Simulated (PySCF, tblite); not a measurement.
# CH₁₀GeOSi₂: geometry, infrared bands and NMR shifts

What infrared bands and NMR shifts should CH₁₀GeOSi₂ (`[SiH3]C[SiH2][O][GeH3]`) show?

Programs: tblite 0.8.0 and PySCF 2.14.0, with density-fitted response routines of our own. Each step states its level of theory. These are calculated values for one molecule in the gas phase, unless marked as measured. Atoms count from 0, in the outputs and in this text.

## 1. Starting geometry

15 atoms, charge 0, multiplicity 1; geometry from: force field or distance geometry start.

Bonds of the start (Å): Si0–C1 1.85, C1–Si2 1.88, Si2–O3 1.73, O3–Ge4 1.79, Si0–H5 1.47, Si0–H6 1.47, Si0–H7 1.47, C1–H8 1.11, C1–H9 1.12, Si2–H10 1.46, Si2–H11 1.47, Ge4–H12 1.55, Ge4–H13 1.55, Ge4–H14 1.54.

## 2. Optimising the geometry with GFN2-xTB

Job settings and geometry (Å):

```
{"job": {"kind": "relax", "xc": "GFN2-xTB", "basis": "xTB"}, "charge": 0, "multiplicity": 1}
Si    -2.412400     0.014700    -0.396700
C     -1.311200    -1.059200     0.631600
Si     0.374300    -0.255800     0.830000
O      1.093800    -0.082300    -0.730300
Ge     2.645300     0.753600    -0.422000
H     -2.585900     1.325500     0.253100
H     -1.826200     0.204700    -1.732200
H     -3.729500    -0.621600    -0.526700
H     -1.180300    -2.053500     0.150000
H     -1.764100    -1.205600     1.648100
H      1.203700    -1.096600     1.688800
H      0.182000     1.067100     1.449500
H      3.382900     0.938100    -1.768100
H      2.387100     2.153200     0.184300
H      3.536100    -0.074200     0.524400
```

The run is started by

```sh
$ OMP_NUM_THREADS=1 python probes_run.py task.json out
```

This one command runs all jobs of the session in turn.

Standard output:

```text
step      E/eV     max force
  0    -455.32637    2.200
  1    -455.45970    1.530
  2    -455.53921    0.874
  3    -455.57291    0.788
  4    -455.61783    0.343
  5    -455.62425    0.304
  6    -455.64766    0.304
  7    -455.65644    0.294
  8    -455.66785    0.206
  9    -455.67540    0.225
 10    -455.68624    0.311
 11    -455.69987    0.449
 12    -455.71689    0.447
 13    -455.73226    0.331
 14    -455.74339    0.252
 15    -455.75165    0.243
 16    -455.76109    0.300
 17    -455.77004    0.234
 18    -455.77602    0.179
 19    -455.78086    0.157
 20    -455.78614    0.216
 21    -455.79227    0.276
 22    -455.79907    0.258
 23    -455.80469    0.156
 24    -455.80828    0.165
 25    -455.81095    0.156
 26    -455.81314    0.089
 27    -455.81466    0.093
 28    -455.81589    0.100
 29    -455.81720    0.131
 30    -455.81871    0.121
 31    -455.82014    0.080
 32    -455.82112    0.075
 33    -455.82175    0.054
 34    -455.82234    0.066
 35    -455.82307    0.078
 36    -455.82391    0.064
 37    -455.82477    0.065
 38    -455.82557    0.096
 39    -455.82634    0.062
 40    -455.82720    0.080
 41    -455.82840    0.089
 42    -455.82984    0.122
 43    -455.83132    0.106
 44    -455.83256    0.073
 45    -455.83341    0.065
 46    -455.83421    0.082
 47    -455.83513    0.106
 48    -455.83600    0.091
 49    -455.83661    0.065
 50    -455.83706    0.073
 51    -455.83761    0.073
 52    -455.83836    0.086
 53    -455.83910    0.076
 54    -455.83949    0.037
 55    -455.83965    0.027
 56    -455.83980    0.032
 57    -455.84007    0.042
 58    -455.84048    0.055
 59    -455.84089    0.044
 60    -455.84109    0.022
 61    -455.84117    0.019
 62    -455.84123    0.020
 63    -455.84132    0.026
 64    -455.84145    0.027
 65    -455.84161    0.027
 66    -455.84179    0.035
 67    -455.84203    0.054
 68    -455.84242    0.066
 69    -455.84295    0.063
 70    -455.84350    0.048
 71    -455.84390    0.042
 72    -455.84419    0.040
 73    -455.84454    0.055
 74    -455.84509    0.070
 75    -455.84588    0.086
 76    -455.84685    0.080
 77    -455.84762    0.067
 78    -455.84790    0.068
 79    -455.84824    0.040
 80    -455.84840    0.029
 81    -455.84874    0.043
 82    -455.84908    0.045
 83    -455.84934    0.026
 84    -455.84945    0.019
 85    -455.84951    0.017
 86    -455.84957    0.023
 87    -455.84968    0.032
 88    -455.84986    0.034
 89    -455.85006    0.031
 90    -455.85018    0.021
 91    -455.85024    0.016
 92    -455.85027    0.017
 93    -455.85032    0.016
 94    -455.85039    0.024
 95    -455.85046    0.024
 96    -455.85052    0.016
 97    -455.85056    0.012
 98    -455.85059    0.012
 99    -455.85062    0.014
100    -455.85066    0.014
101    -455.85070    0.012
102    -455.85072    0.011
103    -455.85073    0.011
104    -455.85076    0.012
105    -455.85080    0.018
106    -455.85089    0.026
107    -455.85106    0.036
108    -455.85081    0.151
109    -455.85171    0.048
110    -455.85300    0.068
111    -455.85019    0.105
112    -455.85355    0.116
113    -455.85015    0.382
114    -455.85927    0.102
115    -455.86613    0.123
116    -455.86959    0.396
117    -455.87902    0.115
118    -455.88458    0.095
119    -455.88629    0.091
120    -455.88726    0.102
121    -455.88863    0.086
122    -455.89008    0.096
123    -455.89159    0.094
124    -455.89325    0.075
125    -455.89505    0.080
126    -455.89637    0.097
127    -455.89718    0.063
128    -455.89761    0.048
129    -455.89798    0.058
130    -455.89843    0.055
131    -455.89893    0.059
132    -455.89944    0.053
133    -455.89990    0.047
134    -455.90026    0.045
135    -455.90054    0.043
136    -455.90074    0.031
137    -455.90089    0.034
138    -455.90103    0.035
139    -455.90119    0.044
140    -455.90141    0.054
141    -455.90167    0.052
142    -455.90193    0.043
143    -455.90215    0.046
144    -455.90234    0.034
145    -455.90252    0.036
146    -455.90272    0.039
147    -455.90295    0.056
148    -455.90318    0.061
149    -455.90350    0.050
150    -455.90385    0.042
151    -455.90426    0.057
152    -455.90479    0.063
153    -455.90567    0.099
154    -455.90703    0.149
155    -455.90871    0.162
156    -455.91047    0.114
157    -455.91174    0.089
158    -455.91260    0.079
159    -455.91353    0.116
160    -455.91481    0.096
161    -455.91657    0.062
162    -455.91709    0.070
163    -455.91772    0.065
164    -455.91821    0.053
165    -455.91868    0.059
166    -455.91903    0.050
167    -455.91929    0.040
168    -455.91947    0.040
169    -455.91964    0.034
170    -455.91983    0.039
171    -455.92000    0.032
172    -455.92015    0.031
173    -455.92032    0.027
174    -455.92052    0.034
175    -455.92077    0.036
176    -455.92106    0.043
177    -455.92136    0.046
178    -455.92165    0.044
179    -455.92189    0.029
180    -455.92206    0.028
181    -455.92218    0.027
182    -455.92226    0.023
183    -455.92233    0.027
184    -455.92240    0.029
185    -455.92246    0.022
186    -455.92250    0.012
187    -455.92251    0.008
```

Relaxation path: (not every step is listed)

| step | energy from step 0 (eV) | largest force (eV/Å) |
| --- | --- | --- |
| 0 | 0.0000 | 2.1998 |
| 1 | -0.1333 | 1.5297 |
| 2 | -0.2128 | 0.8737 |
| 3 | -0.2465 | 0.7880 |
| 4 | -0.2915 | 0.3426 |
| 5 | -0.2979 | 0.3038 |
| 6 | -0.3213 | 0.3043 |
| 7 | -0.3301 | 0.2943 |
| 8 | -0.3415 | 0.2063 |
| 25 | -0.4846 | 0.1558 |
| 42 | -0.5035 | 0.1219 |
| 59 | -0.5145 | 0.0439 |
| 76 | -0.5205 | 0.0797 |
| 93 | -0.5240 | 0.0157 |
| 110 | -0.5266 | 0.0678 |
| 127 | -0.5708 | 0.0629 |
| 144 | -0.5760 | 0.0338 |
| 161 | -0.5902 | 0.0625 |
| 178 | -0.5953 | 0.0437 |
| 182 | -0.5959 | 0.0228 |
| 183 | -0.5960 | 0.0267 |
| 184 | -0.5960 | 0.0289 |
| 185 | -0.5961 | 0.0225 |
| 186 | -0.5961 | 0.0115 |
| 187 | -0.5961 | 0.0076 |

Close pairs (by a distance rule), those that changed most:

| bond | before (Å) | after (Å) | change (Å) |
| --- | --- | --- | --- |
| Si2–Ge4 | 2.783 | 3.227 | +0.444 |
| Si2–O3 | 1.727 | 1.627 | -0.100 |
| O3–Ge4 | 1.789 | 1.729 | -0.060 |
| Ge4–H13 | 1.547 | 1.500 | -0.047 |
| Si0–C1 | 1.850 | 1.896 | +0.046 |
| Ge4–H12 | 1.546 | 1.501 | -0.045 |
| Ge4–H14 | 1.541 | 1.498 | -0.043 |
| C1–H9 | 1.122 | 1.090 | -0.033 |

The next job starts from the end point, and lists it.

## 3. Vibrational analysis with GFN2-xTB

Job settings and geometry (Å):

```
{"job": {"kind": "ir", "xc": "GFN2-xTB", "basis": "xTB"}, "charge": 0, "multiplicity": 1}
Si    -1.872083     0.304727    -0.584564
C     -1.142872    -1.009282     0.572091
Si     0.313732    -0.426826     1.642010
O      1.597832    -0.016826     0.731580
Ge     2.195144     0.680286    -0.734048
H     -2.429909     1.411990     0.197642
H     -0.841394     0.821640    -1.499851
H     -2.947023    -0.296432    -1.384728
H     -0.820778    -1.862496    -0.027208
H     -1.927626    -1.379621     1.230903
H      0.850922    -1.505586     2.473262
H     -0.065397     0.748553     2.432029
H      1.790858    -0.216793    -1.867626
H      1.616032     2.057288    -0.874025
H      3.678150     0.697367    -0.523657
```

Standard output:

```text
mode    cm-1     km/mol
  1      40.0      1.83
  2      61.8      1.15
  3      80.1      2.15
  4     110.4      0.74
  5     156.0      1.71
  6     160.1      0.59
  7     247.1      9.61
  8     399.5     31.90
  9     474.3     42.99
 10     494.0     29.20
 11     516.5     51.43
 12     571.3     78.23
 13     591.1     80.89
 14     621.2     49.91
 15     654.2     36.06
 16     706.1     75.20
 17     737.0    469.87
 18     764.7    419.76
 19     779.6    101.95
 20     793.5    311.01
 21     798.5    192.26
 22     802.6    269.27
 23     807.0    195.09
 24     810.3    282.91
 25     822.0    116.00
 26     953.7    349.41
 27    1018.3      2.11
 28    1133.7    107.65
 29    1451.8      0.53
 30    1929.7     67.62
 31    2005.5    465.21
 32    2026.0    545.14
 33    2173.1    371.77
 34    2209.6    207.56
 35    2221.6    429.02
 36    2241.6    244.80
 37    2243.0    431.13
 38    2965.0     37.50
 39    2988.1     31.53
```

Which atoms move in the most intense modes:

| cm⁻¹ | km/mol | atoms |
| --- | --- | --- |
| 737 | 469.9 | H14 23 %, H13 20 %, H12 20 %, H6 10 % |
| 765 | 419.8 | H11 33 %, H10 29 % |
| 954 | 349.4 | O3 68 %, Si2 20 % |
| 2006 | 465.2 | H12 50 %, H13 48 % |
| 2026 | 545.1 | H14 77 %, H13 13 % |
| 2173 | 371.8 | H6 96 % |
| 2222 | 429.0 | H7 87 % |
| 2243 | 431.1 | H5 91 % |

## 4. NMR shieldings: PBE0/pcSseg-1

Same as in step 3 but for these lines:

```diff
@@ -1,2 +1,2 @@
-{"job": {"kind": "ir", "xc": "GFN2-xTB", "basis": "xTB"}, "charge": 0, "multiplicity": 1}
+{"job": {"kind": "nmr", "xc": "PBE0", "basis": "pcSseg-1"}, "charge": 0, "multiplicity": 1}
 Si    -1.872083     0.304727    -0.584564
```

With the program's defaults for keys left out, this is: GIAO PBE0/pcSseg-1 NMR shielding, non-relativistic, gas phase.

Standard output:

```text
coarse grid: 55320 points
cycle   1  E = -2774.3180170340  dE = -4.360e-01  |g| = 1.183e+00  |ddm| = 3.526e+00
cycle   2  E = -2774.0060272728  dE =  3.120e-01  |g| = 1.705e+00  |ddm| = 1.950e+00
cycle   3  E = -2774.4668577905  dE = -4.608e-01  |g| = 2.980e-01  |ddm| = 1.545e+00
cycle   4  E = -2774.4816911316  dE = -1.483e-02  |g| = 7.502e-02  |ddm| = 2.402e-01
cycle   5  E = -2774.4823900838  dE = -6.990e-04  |g| = 1.330e-02  |ddm| = 5.988e-02
cycle   6  E = -2774.4824338046  dE = -4.372e-05  |g| = 4.523e-03  |ddm| = 1.768e-02
cycle   7  E = -2774.4824378996  dE = -4.095e-06  |g| = 9.746e-04  |ddm| = 3.859e-03
final grid: 113032 points
cycle   8  E = -2774.4825348006  dE = -3.531e-08  |g| = 1.031e-03  |ddm| = 2.141e-03
cycle   9  E = -2774.4825347089  dE =  9.166e-08  |g| = 1.231e-03  |ddm| = 1.641e-03
cycle  10  E = -2774.4825349987  dE = -2.898e-07  |g| = 9.872e-05  |ddm| = 9.315e-04
cycle  11  E = -2774.4825350008  dE = -2.114e-09  |g| = 2.696e-05  |ddm| = 1.121e-04
cycle  12  E = -2774.4825350009  dE = -1.055e-10  |g| = 4.597e-06  |ddm| = 1.972e-05
converged SCF energy = -2774.4825350009

GIAO shielding tensors (ppm)
atom      isotropic    diamagn.    paramagn.     s11        s22        s33       span
  0 Si     424.315     880.989    -456.674    399.636    407.010    466.299     66.663
  1 C      192.327     260.267     -67.940    176.597    194.761    205.622     29.025
  2 Si     366.496     880.060    -513.564    319.119    360.206    420.162    101.043
  3 O      342.776     403.774     -60.998    247.145    372.117    409.066    161.921
  4 Ge    1408.126    2757.100   -1348.974   1298.619   1319.871   1605.888    307.269
  5 H       27.699      30.013      -2.314     24.756     25.421     32.920      8.164
  6 H       27.503      31.425      -3.922     23.027     27.974     31.508      8.481
  7 H       27.499      29.339      -1.840     23.920     25.136     33.440      9.519
  8 H       31.465      33.570      -2.105     27.807     28.461     38.127     10.320
  9 H       32.210      30.783       1.427     26.861     28.934     40.836     13.975
 10 H       26.282      29.083      -2.801     21.979     24.871     31.995     10.016
 11 H       26.538      30.042      -3.504     22.968     25.018     31.628      8.660
 12 H       26.648      30.111      -3.463     19.953     23.362     36.629     16.676
 13 H       26.610      29.604      -2.993     20.074     22.953     36.804     16.730
 14 H       26.696      28.208      -1.512     19.522     22.199     38.366     18.843
```

It took 35 s on 1 thread of Intel Xeon Platinum 8488C, shared host; peak memory 0.75 GiB.

Shifts follow as δ = σ(reference) − σ, with reference shieldings (ppm) from runs at the same level and on the same kind of geometry: 1H TMS 31.72, 13C TMS 186.9, 29Si TMS 349.2, 17O H2O 336.1, 73Ge GeMe4 1331. The references are single molecules in the gas phase, so shifts against H2O, NH3, PH3, H3PO4 or CFCl3 are not on the usual liquid scales and can be off by tens of ppm. Atoms listed in one row are averaged.

| atoms | environment | σ (ppm) | δ (ppm) |
| --- | --- | --- | --- |
| C1 | sp3 CH2 bonded to 2 Si | 192.3 | -5.4 |
| H10, H11 | hydrogen on a silicon bonded to C, O | 26.41 | 5.31 |
| H12, H13, H14 | hydrogen on a germanium bonded to O | 26.65 | 5.07 |
| H5, H6, H7 | hydrogen on a silicon bonded to C | 27.57 | 4.15 |
| H8, H9 | hydrogen on an sp3 CH2 bonded to 2 Si | 31.84 | -0.12 |
| Si2 | silicon bonded to C, O, 2 H | 366.5 | -17.3 |
| Si0 | silicon bonded to C, 3 H | 424.3 | -75.2 |
| O3 | oxygen bonded to Ge, Si | 342.8 | -6.7 |
| Ge4 | germanium bonded to O, 3 H | 1408 | -77 |

The run also stored atomic charges by several schemes (e):

| atoms | Mulliken | IAO | Hirshfeld | ESP fit |
| --- | --- | --- | --- | --- |
| Si0 | 0.47 | 0.61 | 0.31 | 0.49 |
| C1 | -0.88 | -0.86 | -0.25 | -0.50 |
| Si2 | 0.92 | 1.02 | 0.39 | 0.66 |
| O3 | -0.84 | -0.86 | -0.33 | -0.46 |
| Ge4 | 0.54 | 0.75 | 0.40 | 0.44 |

Mayer bond orders: Si0–C1 0.93, C1–Si2 0.89, Si2–O3 0.96, O3–Ge4 0.76.

The fields below are evaluated on a grid from the run's orbitals.

Frontier orbitals at PBE0/pcSseg-1, with the share of their density that lies nearest to each atom:

| orbital | energy (eV) | lies on |
| --- | --- | --- |
| HOMO | -8.19 | O3 28 %; C1 23 %; H7, H10 about 8 % each |
| LUMO | 0.19 | O3 15 %; Ge4 12 %; H12, H13, H14 about 10 % each |

ELF in a plane through or near 6 of the atoms.

Values, 10 rows by 14 columns:
```
0.00 0.00 0.00 0.00 0.00 0.00 0.00 0.00 0.00 0.00 0.00 0.00 0.00 0.00
0.00 0.00 0.00 0.00 0.00 0.01 0.41 0.42 0.01 0.00 0.00 0.00 0.00 0.00
0.00 0.00 0.00 0.00 0.00 0.17 1.00 0.99 0.21 0.00 0.00 0.00 0.00 0.00
0.00 0.00 0.00 0.00 0.22 0.40 0.17 0.12 0.33 0.67 0.63 0.00 0.00 0.00
0.00 0.02 0.96 0.65 0.22 0.43 0.81 0.52 0.77 0.86 0.66 0.00 0.00 0.00
0.00 0.24 1.00 0.98 0.55 0.19 0.20 0.15 0.88 0.61 0.08 0.00 0.00 0.00
0.00 0.00 0.38 0.28 0.19 0.42 0.03 0.99 0.21 0.16 0.94 0.29 0.00 0.00
0.00 0.00 0.00 0.01 0.08 0.05 0.09 1.00 0.82 0.58 0.94 0.19 0.00 0.00
0.00 0.00 0.00 0.00 0.00 0.00 0.00 0.06 0.01 0.00 0.01 0.00 0.00 0.00
0.00 0.00 0.00 0.00 0.00 0.00 0.00 0.00 0.00 0.00 0.00 0.00 0.00 0.00
```
The map spans 12.8 Å across and 11.0 Å up, centred on the molecule. Atoms in the plane (x, y in Å): Si0 (1.7, -1.1), Si2 (0.0, 1.6), O3 (-1.5, 0.9), Ge4 (-2.4, -0.6), H6 (0.4, -1.9), H14 (-3.8, -0.1).

On the surface of density 0.002 e/bohr³ the electrostatic potential runs from -0.98 V near O3 to 1.29 V near H13.

## 5. Outcome

| quantity | value |
| --- | --- |
| strongest single infrared mode (GFN2-xTB) | 2026 cm⁻¹, 545 km/mol |
| zero-point energy (GFN2-xTB) | 58.0 kcal/mol |
| 13C shifts against TMS (PBE0/pcSseg-1) | -5.4 ppm |
| 1H shifts against TMS (PBE0/pcSseg-1, means over atoms taken as alike) | 5.31, 5.07, 4.15, -0.12 ppm |
| 29Si shifts against TMS (PBE0/pcSseg-1) | -17.3, -75.2 ppm |
| 17O shifts against H2O (PBE0/pcSseg-1) | -6.7 ppm |
| 73Ge shifts against GeMe4 (PBE0/pcSseg-1) | -77 ppm |
| surface potential, least and greatest | -0.98 V and 1.29 V |

Relaxing lowered the energy by 0.596 eV in 187 steps; the close pair that moved most is Si2–Ge4, from 2.783 to 3.227 Å. All 39 modes are real, so the xTB geometry is a minimum. The strongest single mode, at 2026 cm⁻¹, moves mainly H14. Unscaled tight-binding wavenumbers are off by several per cent, some by more. Its intensities can rank the bands wrongly. At PBE0/pcSseg-1: Shielding is most anisotropic at Ge4 (span 307 ppm, paramagnetic term -1349 ppm). Spin-orbit coupling is left out, which matters for shieldings and couplings at and beside the heavy atoms.
